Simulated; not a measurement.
# YIr3: a trial structure relaxed

Where does YIr3 go from the start given, TiAl3 (D0_22) type (I4/mmm, No. 139)?

Computed with an electronic-structure code (DFT PBE, scalar-relativistic, plane waves, PAW, unless a step's input says otherwise).

### 1 Starting point

Symmetry: I4/mmm, No. 139, tetragonal system. The conventional cell has a = 3.986 Å, b = 3.986 Å, c = 8.903 Å, α = 90.00°, β = 90.00°, γ = 90.00°. Y (site symmetry 4/mmm) is surrounded by 12 Ir at 2.82 to 2.99 Å. Around Ir (site symmetry 4/mmm) lie 4 Y at 2.82 Å and 8 Ir at 2.99 Å. Ir (site symmetry -4m2) is surrounded by 8 Ir at 2.82 to 2.99 Å and 4 Y at 2.99 Å.

As a file:

```cif
data_structure
_symmetry_space_group_name_H-M 'I4/mmm'
_symmetry_Int_Tables_number 139
_cell_length_a 3.9858
_cell_length_b 3.9858
_cell_length_c 8.9033
_cell_angle_alpha 90.000
_cell_angle_beta 90.000
_cell_angle_gamma 90.000
_cell_volume 141.44
loop_
_atom_site_label
_atom_site_type_symbol
_atom_site_symmetry_multiplicity
_atom_site_Wyckoff_symbol
_atom_site_fract_x
_atom_site_fract_y
_atom_site_fract_z
_atom_site_occupancy
Y1 Y 2 a 0.00000 0.00000 0.00000 1
Ir1 Ir 2 b 0.50000 0.50000 0.00000 1
Ir2 Ir 4 d 0.50000 0.00000 0.25000 1
```

(A quick probe on a coarse mesh, which set the mesh and smearing, is not shown.)

### 3 A loose first relaxation

The input, input.yaml:

```yaml
crystal:
  lattice:
    - [-1.9928952893, 1.9928952893, 4.4516622046]
    - [1.9928952893, -1.9928952893, 4.4516622046]
    - [1.9928952893, 1.9928952893, -4.4516622046]
  atoms:
    - { symbol: "Y", position: [0.0, 0.0, 0.0] }
    - { symbol: Ir, position: [0.5, 0.5, 0.0] }
    - { symbol: Ir, position: [0.25, 0.75, 0.5] }
    - { symbol: Ir, position: [0.75, 0.25, 0.5] }
basis:
  ecutwfc: 420
kpoints:
  mp_grid: { grid: [6, 6, 6] }
hamiltonian:
  xc: pbe
scf:
  occupations: { method: gaussian, width: 0.1 }
  lower_state_search: "off"
output:
  forces: true
  stress: true
  eigenvalues: true
relax:
  adjacent_minimum: "off"
  f_tol: 0.04
  max_steps: 70
  cell: { stress_tol: 0.4 }
```

Command:

```console
$ dft run input.yaml --threads 1 --pin off --max-ram 2560MiB --backend cpu --events-out ev --progress --plain --runs-dir out
```

The session goes on with these runs: relaxing cell and atoms.

What does the calculation give?

As calculated:

Formation energies count from the elements, computed with the same settings in runs not shown here.

| quantity | value |
| --- | --- |
| cell (conventional) | a = 4.067 Å, b = 4.067 Å, c = 8.128 Å, α = 90.00°, β = 90.00°, γ = 90.00° |
| space group | I4/mmm (No. 139) |
| volume | 16.81 Å³/atom |
| gap on the mesh | none (metal) |
| formation energy from the elements | -0.238 eV/atom |

What this shows: The space group stayed I4/mmm, and from the first guess the volume went from 17.68 to 16.81 Å³/atom. With -0.24 eV/atom it lies under the elements, which doesn't yet make it stable against other compounds of them. The runs treat Ir without spin-orbit coupling.

Wall time of the runs with 4 atoms in the input: PBE single point, 6.5 s; PBE cell relaxation (2 runs), 38 s to 4.2 min each. They ran on one thread of AMD EPYC 7R43 (Zen 3). Each time covers all that its run computed. The hosts were shared, and the program was a development build.
